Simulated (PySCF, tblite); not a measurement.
# C₃H₇I: NMR shieldings, spin-spin couplings, relativistic core levels, part 2 of 3

tblite 0.8.0 and PySCF 2.14.0. Atoms count from 0. The steps go on from the part before.

## Step 7: Relativistic core levels: PBE/pcJ-1 I:dyall-v2z, spin–orbit

What the job is given:

```
{"job": {"kind": "hxps", "xc": "PBE", "basis": {"default": "pcJ-1", "I": "dyall-v2z"}, "rel": "so", "holes": [[3, "3d"], [3, "4d"]]}, "charge": 0, "multiplicity": 1}
C     -1.437364    -0.033025     0.115954
C     -0.005839     0.439949     0.233411
C      1.019449    -0.657472     0.056817
I      0.362384     2.029120    -1.229248
H     -1.628845    -0.489050    -0.867070
H     -2.155005     0.785686     0.263643
H     -1.627487    -0.798553     0.887869
H      0.151201     0.969038     1.183702
H      0.859132    -1.427919     0.830810
H      2.046961    -0.281283     0.156400
H      0.922385    -1.141044    -0.926735
```

Method: PBE/pcJ-1 I:dyall-v2z core ionisation, delta-SCF with one localised hole, X2C with spin-orbit coupling, screened-nuclear two-electron part, Gaussian nuclei, gas phase.

Standard output:

```text
spin-free SCF
coarse grid: 40872 points
cycle   1  E = -7233.6227768665  dE = -2.657e-01  |g| = 5.109e-01  |ddm| = 2.596e+00
cycle   2  E = -7233.5522955627  dE =  7.048e-02  |g| = 6.900e-01  |ddm| = 9.758e-01
cycle   3  E = -7233.6721689805  dE = -1.199e-01  |g| = 1.454e-01  |ddm| = 6.796e-01
cycle   4  E = -7233.6748097236  dE = -2.641e-03  |g| = 1.195e-01  |ddm| = 3.116e-01
cycle   5  E = -7233.6783411681  dE = -3.531e-03  |g| = 1.181e-02  |ddm| = 1.175e-01
cycle   6  E = -7233.6783761472  dE = -3.498e-05  |g| = 5.037e-03  |ddm| = 2.306e-02
cycle   7  E = -7233.6783798777  dE = -3.731e-06  |g| = 5.263e-04  |ddm| = 3.945e-03
final grid: 85272 points
cycle   8  E = -7233.6793958699  dE = -6.562e-06  |g| = 6.207e-03  |ddm| = 2.411e-03
cycle   9  E = -7233.6793943543  dE =  1.516e-06  |g| = 2.527e-03  |ddm| = 4.144e-03
cycle  10  E = -7233.6793902975  dE =  4.057e-06  |g| = 4.589e-03  |ddm| = 7.856e-03
cycle  11  E = -7233.6793962001  dE = -5.903e-06  |g| = 1.502e-04  |ddm| = 4.901e-03
cycle  12  E = -7233.6793962049  dE = -4.868e-09  |g| = 1.956e-05  |ddm| = 1.751e-04
converged SCF energy = -7233.6793962049
two-component SCF
cycle   1  E = -7232.7457006293  dE = -7.233e+03  |FDS-SDF| = 1.220e+02
cycle   2  E = -7234.9168961862  dE = -2.171e+00  |FDS-SDF| = 8.176e-02
cycle   3  E = -7234.9168819050  dE =  1.428e-05  |FDS-SDF| = 1.972e-02
cycle   4  E = -7234.9168202505  dE =  6.165e-05  |FDS-SDF| = 1.922e-02
cycle   5  E = -7234.9169013693  dE = -8.112e-05  |FDS-SDF| = 7.590e-03
cycle   6  E = -7234.9169142115  dE = -1.284e-05  |FDS-SDF| = 7.380e-04
cycle   7  E = -7234.9169142705  dE = -5.898e-08  |FDS-SDF| = 1.229e-04
cycle   8  E = -7234.9169142749  dE = -4.444e-09  |FDS-SDF| = 2.706e-05
converged, E = -7234.9169142749

Field gradients (au) and densities at the nuclei (bohr^-3)
atom        Vxx        Vyy        Vzz        centre      nuclear mean
  0 C     -0.0298    -0.0551     0.0850        126.042        126.040
  1 C     -0.1637    -0.2114     0.3751        126.123        126.121
  2 C     -0.0296    -0.0554     0.0850        126.042        126.040
  3 I     -5.4721    -5.5769    11.0490     246307.702     238487.658
  4 H     -0.1354    -0.1461     0.2814          0.479          0.479
  5 H     -0.1372    -0.1470     0.2842          0.480          0.480
  6 H     -0.1338    -0.1452     0.2790          0.477          0.477
  7 H     -0.1375    -0.1405     0.2780          0.485          0.485
  8 H     -0.1337    -0.1450     0.2787          0.477          0.477
  9 H     -0.1371    -0.1470     0.2841          0.480          0.480
 10 H     -0.1355    -0.1462     0.2817          0.479          0.479
without picture change
  3 I                           11.9810                    538529.006

Core orbital energies (eV)
atom   shell        mean    spread
  3 I  1s       -32914.526   0.000
  3 I  2s        -5084.609   0.000
  3 I  3s        -1025.459   0.000
  3 I  4s         -179.061   0.000
  3 I  5s          -16.987   0.000
  3 I  2p1/2     -4769.608   0.000
  3 I  2p3/2     -4472.650   0.040
  3 I  3p1/2      -895.536   0.000
  3 I  3p3/2      -839.464   0.104
  3 I  4p1/2      -133.746   0.000
  3 I  4p3/2      -122.807   0.258
  3 I  3d3/2      -610.816   0.096
  3 I  3d5/2      -599.181   0.125
  3 I  4d3/2       -50.058   0.292
  3 I  4d5/2       -48.340   0.391

hole in 3d5/2 of atom 3
cycle   1  E = -7211.3580376652  dE = -7.211e+03  |FDS-SDF| = 4.827e+00
cycle   2  E = -7211.2491551367  dE =  1.089e-01  |FDS-SDF| = 4.221e+00
cycle   3  E = -7212.0190168182  dE = -7.699e-01  |FDS-SDF| = 4.246e-01
cycle   4  E = -7212.0284561630  dE = -9.439e-03  |FDS-SDF| = 3.439e-01
cycle   5  E = -7212.0620717196  dE = -3.362e-02  |FDS-SDF| = 9.011e-02
cycle   6  E = -7212.0639086900  dE = -1.837e-03  |FDS-SDF| = 2.219e-02
cycle   7  E = -7212.0640135327  dE = -1.048e-04  |FDS-SDF| = 6.605e-03
cycle   8  E = -7212.0640244349  dE = -1.090e-05  |FDS-SDF| = 1.090e-03
cycle   9  E = -7212.0640247394  dE = -3.045e-07  |FDS-SDF| = 1.828e-04
cycle  10  E = -7212.0640247496  dE = -1.023e-08  |FDS-SDF| = 3.513e-05
converged, E = -7212.0640247496
hole in 4d5/2 of atom 3
cycle   1  E = -7232.6634270845  dE = -7.233e+03  |FDS-SDF| = 1.276e+00
cycle   2  E = -7232.5829261284  dE =  8.050e-02  |FDS-SDF| = 1.655e+00
cycle   3  E = -7232.8717854307  dE = -2.889e-01  |FDS-SDF| = 1.516e-01
cycle   4  E = -7232.8726566111  dE = -8.712e-04  |FDS-SDF| = 1.224e-01
cycle   5  E = -7232.8767658248  dE = -4.109e-03  |FDS-SDF| = 2.680e-02
cycle   6  E = -7232.8769092460  dE = -1.434e-04  |FDS-SDF| = 1.271e-02
cycle   7  E = -7232.8769471684  dE = -3.792e-05  |FDS-SDF| = 1.870e-03
cycle   8  E = -7232.8769481005  dE = -9.321e-07  |FDS-SDF| = 2.622e-04
cycle   9  E = -7232.8769481079  dE = -7.459e-09  |FDS-SDF| = 6.224e-05
converged, E = -7232.8769481079

Core binding energies (eV)
atom   line    delta-SCF   -orbital   splitting
  3 I  3d5/2     621.872     599.18    11.635
  3 I  4d5/2      55.579      48.34     1.717
```

Run time: 81 s. Hardware: 1 thread of Arm Neoverse V1, shared host; peak memory 0.94 GiB.

In short:

```
                       quantity       value
energy from spin-orbit coupling  -1.2375 Eh
```

## Step 8: NMR shieldings: PBE/pcJ-1 I:dyall-v2z, non-relativistic

The job, as its differences from that of step 7:

```diff
@@ -1,2 +1,2 @@
-{"job": {"kind": "hxps", "xc": "PBE", "basis": {"default": "pcJ-1", "I": "dyall-v2z"}, "rel": "so", "holes": [[3, "3d"], [3, "4d"]]}, "charge": 0, "multiplicity": 1}
+{"job": {"kind": "hnmr", "xc": "PBE", "basis": {"default": "pcJ-1", "I": "dyall-v2z"}, "rel": "nr"}, "charge": 0, "multiplicity": 1}
 C     -1.437364    -0.033025     0.115954
```

Level: PBE/pcJ-1 I:dyall-v2z GIAO NMR shielding, non-relativistic, Gaussian nuclei, gas phase.

Standard output:

```text
non-relativistic SCF
coarse grid: 40872 points
cycle   1  E = -7038.0132696599  dE = -2.449e+02  |g| = 9.738e+00  |ddm| = 3.534e+00
cycle   2  E = -7037.9686372016  dE =  4.463e-02  |g| = 2.916e+00  |ddm| = 1.710e+00
cycle   3  E = -7037.7717860662  dE =  1.969e-01  |g| = 1.881e+00  |ddm| = 2.761e+00
cycle   4  E = -7038.1509091255  dE = -3.791e-01  |g| = 7.799e-01  |ddm| = 2.558e+00
cycle   5  E = -7038.3285654050  dE = -1.777e-01  |g| = 1.662e-01  |ddm| = 1.015e+00
cycle   6  E = -7038.3341866306  dE = -5.621e-03  |g| = 6.644e-02  |ddm| = 1.968e-01
cycle   7  E = -7038.3351715672  dE = -9.849e-04  |g| = 1.548e-02  |ddm| = 6.042e-02
cycle   8  E = -7038.3352104606  dE = -3.889e-05  |g| = 2.181e-03  |ddm| = 1.481e-02
cycle   9  E = -7038.3352116565  dE = -1.196e-06  |g| = 5.589e-04  |ddm| = 4.715e-03
final grid: 85272 points
cycle  10  E = -7038.3354995409  dE =  1.177e-07  |g| = 1.201e-03  |ddm| = 2.963e-03
cycle  11  E = -7038.3354983793  dE =  1.162e-06  |g| = 2.317e-03  |ddm| = 4.341e-03
cycle  12  E = -7038.3354998414  dE = -1.462e-06  |g| = 3.109e-04  |ddm| = 2.983e-03
cycle  13  E = -7038.3354998616  dE = -2.015e-08  |g| = 1.515e-04  |ddm| = 4.699e-04
cycle  14  E = -7038.3354998665  dE = -4.947e-09  |g| = 2.783e-05  |ddm| = 1.815e-04
converged SCF energy = -7038.3354998665
check of the scalar solution
cycle   1  E = -7038.3354998664  dE = -7.038e+03  |FDS-SDF| = 2.783e-05
cycle   2  E = -7038.3354998661  dE =  3.847e-10  |FDS-SDF| = 4.504e-05
converged, E = -7038.3354998661

Field gradients (au) and densities at the nuclei (bohr^-3)
atom        Vxx        Vyy        Vzz        centre      nuclear mean
  0 C     -0.0319    -0.0560     0.0878        125.462        125.460
  1 C     -0.1671    -0.2141     0.3812        125.539        125.536
  2 C     -0.0317    -0.0562     0.0879        125.462        125.460
  3 I     -4.7005    -4.7950     9.4954     104154.382     103778.021
  4 H     -0.1352    -0.1462     0.2814          0.479          0.479
  5 H     -0.1370    -0.1471     0.2841          0.480          0.480
  6 H     -0.1337    -0.1453     0.2790          0.477          0.477
  7 H     -0.1370    -0.1408     0.2777          0.484          0.484
  8 H     -0.1336    -0.1452     0.2787          0.477          0.477
  9 H     -0.1369    -0.1471     0.2840          0.480          0.480
 10 H     -0.1353    -0.1463     0.2816          0.479          0.479

Core orbital energies (eV)
atom   shell        mean    spread
  3 I  1s       -31644.958   0.000
  3 I  2s        -4766.560   0.000
  3 I  3s         -958.894   0.000
  3 I  4s         -165.703   0.000
  3 I  5s          -15.883   0.000
  3 I  2p        -4479.266   0.059
  3 I  3p         -838.082   0.154
  3 I  4p         -123.455   0.382
  3 I  3d         -613.547   0.135
  3 I  4d          -51.492   0.422

Shielding tensors (ppm)
atom      isotropic    diamagn.    paramagn.     s11        s22        s33       span
  0 C       146.62      246.93     -100.31     121.23     139.16     179.46      58.23
  1 C       130.79      243.64     -112.85      92.43     136.92     163.02      70.59
  2 C       146.63      247.13     -100.50     121.14     139.24     179.51      58.36
  3 I      3345.00     5504.61    -2159.61    2148.38    2561.49    5325.13    3176.76
  4 H        29.72       28.98        0.74      26.12      28.45      34.57       8.46
  5 H        29.47       28.96        0.51      24.21      28.29      35.89      11.68
  6 H        29.88       29.03        0.85      25.13      26.58      37.94      12.81
  7 H        27.21       29.71       -2.51      21.37      25.50      34.74      13.37
  8 H        29.88       29.23        0.65      25.13      26.57      37.94      12.81
  9 H        29.47       29.09        0.38      24.19      28.31      35.89      11.70
 10 H        29.72       29.16        0.56      26.14      28.44      34.58       8.43
```

Wall time 24 s (1 thread of Arm Neoverse V1, shared host); peak memory 0.94 GiB.

## Step 9: Spin-spin couplings: PBE/pcJ-1 I:dyall-v2z, non-relativistic

The job, as its differences from that of step 8:

```diff
@@ -1,2 +1,2 @@
-{"job": {"kind": "hnmr", "xc": "PBE", "basis": {"default": "pcJ-1", "I": "dyall-v2z"}, "rel": "nr"}, "charge": 0, "multiplicity": 1}
+{"job": {"kind": "hj", "xc": "PBE", "basis": {"default": "pcJ-1", "I": "dyall-v2z"}, "rel": "nr", "atoms": [3]}, "charge": 0, "multiplicity": 1}
 C     -1.437364    -0.033025     0.115954
```

Method: PBE/pcJ-1 I:dyall-v2z indirect spin-spin coupling, non-relativistic, Gaussian nuclei, gas phase.

Standard output:

```text
non-relativistic SCF
coarse grid: 40872 points
cycle   1  E = -7038.0132696599  dE = -2.449e+02  |g| = 9.738e+00  |ddm| = 3.534e+00
cycle   2  E = -7037.9686372016  dE =  4.463e-02  |g| = 2.916e+00  |ddm| = 1.710e+00
cycle   3  E = -7037.7717860662  dE =  1.969e-01  |g| = 1.881e+00  |ddm| = 2.761e+00
cycle   4  E = -7038.1509091255  dE = -3.791e-01  |g| = 7.799e-01  |ddm| = 2.558e+00
cycle   5  E = -7038.3285654050  dE = -1.777e-01  |g| = 1.662e-01  |ddm| = 1.015e+00
cycle   6  E = -7038.3341866306  dE = -5.621e-03  |g| = 6.644e-02  |ddm| = 1.968e-01
cycle   7  E = -7038.3351715672  dE = -9.849e-04  |g| = 1.548e-02  |ddm| = 6.042e-02
cycle   8  E = -7038.3352104606  dE = -3.889e-05  |g| = 2.181e-03  |ddm| = 1.481e-02
cycle   9  E = -7038.3352116565  dE = -1.196e-06  |g| = 5.589e-04  |ddm| = 4.715e-03
final grid: 85272 points
cycle  10  E = -7038.3354995409  dE =  1.177e-07  |g| = 1.201e-03  |ddm| = 2.963e-03
cycle  11  E = -7038.3354983793  dE =  1.162e-06  |g| = 2.317e-03  |ddm| = 4.341e-03
cycle  12  E = -7038.3354998414  dE = -1.462e-06  |g| = 3.109e-04  |ddm| = 2.983e-03
cycle  13  E = -7038.3354998616  dE = -2.015e-08  |g| = 1.515e-04  |ddm| = 4.699e-04
cycle  14  E = -7038.3354998665  dE = -4.947e-09  |g| = 2.783e-05  |ddm| = 1.815e-04
converged SCF energy = -7038.3354998665
two-component SCF
cycle   1  E = -7038.3354998665  dE = -7.038e+03  |FDS-SDF| = 2.783e-05
cycle   2  E = -7038.3354998662  dE =  3.565e-10  |FDS-SDF| = 4.504e-05
converged, E = -7038.3354998662

Indirect spin-spin couplings
  i        j     bonds      J/Hz   K/1e19 T2/J   anisotropy/Hz
  3 127I    0  13C    2        5.64        9.27        28.7
  3 127I    1  13C    1      -59.38      -97.57        85.8
  3 127I    2  13C    2        5.64        9.27        28.8
  3 127I    4   1H    3        6.68        2.76        12.4
  3 127I    5   1H    3        4.14        1.71        11.3
  3 127I    6   1H    3       25.85       10.68        67.2
  3 127I    7   1H    2       22.93        9.47       -18.6
  3 127I    8   1H    3       25.82       10.67        67.2
  3 127I    9   1H    3        4.24        1.75        11.4
  3 127I   10   1H    3        6.58        2.72        12.2
```

Wall time 23 s (1 thread of Arm Neoverse V1, shared host); peak memory 0.78 GiB.

## Step 10: NMR shieldings: PBE/pcJ-1 I:dyall-v2z, spin-free

The job, as its differences from that of step 9:

```diff
@@ -1,2 +1,2 @@
-{"job": {"kind": "hj", "xc": "PBE", "basis": {"default": "pcJ-1", "I": "dyall-v2z"}, "rel": "nr", "atoms": [3]}, "charge": 0, "multiplicity": 1}
+{"job": {"kind": "hnmr", "xc": "PBE", "basis": {"default": "pcJ-1", "I": "dyall-v2z"}, "rel": "sf"}, "charge": 0, "multiplicity": 1}
 C     -1.437364    -0.033025     0.115954
```

Level: PBE/pcJ-1 I:dyall-v2z GIAO NMR shielding, spin-free X2C, Gaussian nuclei, gas phase.

Standard output:

```text
spin-free SCF
coarse grid: 40872 points
cycle   1  E = -7233.6227768665  dE = -2.657e-01  |g| = 5.109e-01  |ddm| = 2.596e+00
cycle   2  E = -7233.5522955627  dE =  7.048e-02  |g| = 6.900e-01  |ddm| = 9.758e-01
cycle   3  E = -7233.6721689805  dE = -1.199e-01  |g| = 1.454e-01  |ddm| = 6.796e-01
cycle   4  E = -7233.6748097236  dE = -2.641e-03  |g| = 1.195e-01  |ddm| = 3.116e-01
cycle   5  E = -7233.6783411681  dE = -3.531e-03  |g| = 1.181e-02  |ddm| = 1.175e-01
cycle   6  E = -7233.6783761472  dE = -3.498e-05  |g| = 5.037e-03  |ddm| = 2.306e-02
cycle   7  E = -7233.6783798777  dE = -3.731e-06  |g| = 5.263e-04  |ddm| = 3.945e-03
final grid: 85272 points
cycle   8  E = -7233.6793958699  dE = -6.562e-06  |g| = 6.207e-03  |ddm| = 2.411e-03
cycle   9  E = -7233.6793943543  dE =  1.516e-06  |g| = 2.527e-03  |ddm| = 4.144e-03
cycle  10  E = -7233.6793902975  dE =  4.057e-06  |g| = 4.589e-03  |ddm| = 7.856e-03
cycle  11  E = -7233.6793962001  dE = -5.903e-06  |g| = 1.502e-04  |ddm| = 4.901e-03
cycle  12  E = -7233.6793962049  dE = -4.868e-09  |g| = 1.956e-05  |ddm| = 1.751e-04
converged SCF energy = -7233.6793962049
check of the scalar solution
cycle   1  E = -7233.6793962050  dE = -7.234e+03  |FDS-SDF| = 1.956e-05
cycle   2  E = -7233.6793962048  dE =  1.610e-10  |FDS-SDF| = 3.022e-05
converged, E = -7233.6793962048

Field gradients (au) and densities at the nuclei (bohr^-3)
atom        Vxx        Vyy        Vzz        centre      nuclear mean
  0 C     -0.0301    -0.0558     0.0859        126.042        126.040
  1 C     -0.1676    -0.2156     0.3832        126.123        126.121
  2 C     -0.0299    -0.0560     0.0860        126.042        126.040
  3 I     -5.5236    -5.6287    11.1524     246112.388     238292.212
  4 H     -0.1353    -0.1461     0.2814          0.479          0.479
  5 H     -0.1371    -0.1470     0.2841          0.480          0.480
  6 H     -0.1337    -0.1452     0.2789          0.477          0.477
  7 H     -0.1373    -0.1405     0.2778          0.485          0.485
  8 H     -0.1336    -0.1451     0.2787          0.477          0.477
  9 H     -0.1371    -0.1469     0.2840          0.480          0.480
 10 H     -0.1354    -0.1462     0.2816          0.479          0.479
without picture change
  3 I                           12.1455                    538549.726

Core orbital energies (eV)
atom   shell        mean    spread
  3 I  1s       -32916.397   0.000
  3 I  2s        -5085.016   0.000
  3 I  3s        -1025.574   0.000
  3 I  4s         -179.094   0.000
  3 I  5s          -16.993   0.000
  3 I  2p        -4567.584   0.060
  3 I  3p         -857.453   0.157
  3 I  4p         -126.317   0.391
  3 I  3d         -603.890   0.140
  3 I  4d          -49.041   0.442

Shielding tensors (ppm)
atom      isotropic    diamagn.    paramagn.     s11        s22        s33       span
  0 C       146.63      247.06     -100.43     121.14     139.40     179.35      58.21
  1 C       126.79      243.87     -117.09      86.74     131.23     162.38      75.64
  2 C       146.64      247.26     -100.62     121.05     139.47     179.39      58.34
  3 I      3232.49     5559.88    -2327.39    1861.53    2322.25    5513.70    3652.17
  4 H        29.71       29.01        0.70      26.17      28.46      34.49       8.32
  5 H        29.45       28.96        0.49      24.26      28.29      35.81      11.54
  6 H        29.87       29.05        0.82      25.14      26.59      37.86      12.72
  7 H        27.12       29.74       -2.61      21.48      25.40      34.48      13.00
  8 H        29.86       29.25        0.61      25.14      26.58      37.86      12.72
  9 H        29.45       29.09        0.36      24.25      28.31      35.80      11.56
 10 H        29.71       29.19        0.52      26.19      28.45      34.49       8.30
```

Wall time 38 s (1 thread of Arm Neoverse V1, shared host); peak memory 1 GiB.

## Step 11: Spin-spin couplings: PBE/pcJ-1 I:dyall-v2z, spin-free

The job, as its differences from that of step 10:

```diff
@@ -1,2 +1,2 @@
-{"job": {"kind": "hnmr", "xc": "PBE", "basis": {"default": "pcJ-1", "I": "dyall-v2z"}, "rel": "sf"}, "charge": 0, "multiplicity": 1}
+{"job": {"kind": "hj", "xc": "PBE", "basis": {"default": "pcJ-1", "I": "dyall-v2z"}, "rel": "sf", "atoms": [3]}, "charge": 0, "multiplicity": 1}
 C     -1.437364    -0.033025     0.115954
```

With the program's defaults for keys left out, this is: PBE/pcJ-1 I:dyall-v2z indirect spin-spin coupling, X2C without spin-orbit coupling, Gaussian nuclei, gas phase.

Standard output:

```text
spin-free SCF
coarse grid: 40872 points
cycle   1  E = -7233.6227768665  dE = -2.657e-01  |g| = 5.109e-01  |ddm| = 2.596e+00
cycle   2  E = -7233.5522955627  dE =  7.048e-02  |g| = 6.900e-01  |ddm| = 9.758e-01
cycle   3  E = -7233.6721689805  dE = -1.199e-01  |g| = 1.454e-01  |ddm| = 6.796e-01
cycle   4  E = -7233.6748097236  dE = -2.641e-03  |g| = 1.195e-01  |ddm| = 3.116e-01
cycle   5  E = -7233.6783411681  dE = -3.531e-03  |g| = 1.181e-02  |ddm| = 1.175e-01
cycle   6  E = -7233.6783761472  dE = -3.498e-05  |g| = 5.037e-03  |ddm| = 2.306e-02
cycle   7  E = -7233.6783798777  dE = -3.731e-06  |g| = 5.263e-04  |ddm| = 3.945e-03
final grid: 85272 points
cycle   8  E = -7233.6793958699  dE = -6.562e-06  |g| = 6.207e-03  |ddm| = 2.411e-03
cycle   9  E = -7233.6793943543  dE =  1.516e-06  |g| = 2.527e-03  |ddm| = 4.144e-03
cycle  10  E = -7233.6793902975  dE =  4.057e-06  |g| = 4.589e-03  |ddm| = 7.856e-03
cycle  11  E = -7233.6793962001  dE = -5.903e-06  |g| = 1.502e-04  |ddm| = 4.901e-03
cycle  12  E = -7233.6793962049  dE = -4.868e-09  |g| = 1.956e-05  |ddm| = 1.751e-04
converged SCF energy = -7233.6793962049
two-component SCF
cycle   1  E = -7233.6793962040  dE = -7.234e+03  |FDS-SDF| = 1.956e-05
cycle   2  E = -7233.6793962039  dE =  1.128e-10  |FDS-SDF| = 3.022e-05
converged, E = -7233.6793962039

Indirect spin-spin couplings
  i        j     bonds      J/Hz   K/1e19 T2/J   anisotropy/Hz
  3 127I    0  13C    2        5.50        9.03        33.1
  3 127I    1  13C    1      -87.18     -143.24        81.3
  3 127I    2  13C    2        5.48        9.01        33.1
  3 127I    4   1H    3        6.44        2.66        16.2
  3 127I    5   1H    3        3.73        1.54        14.8
  3 127I    6   1H    3       22.96        9.49        80.3
  3 127I    7   1H    2       33.01       13.64       -20.0
  3 127I    8   1H    3       22.93        9.47        80.3
  3 127I    9   1H    3        3.83        1.58        15.0
  3 127I   10   1H    3        6.32        2.61        16.0
```

It took 54 s on 1 thread of Arm Neoverse V1, shared host; peak memory 0.86 GiB.

[end of part 2 of 3]
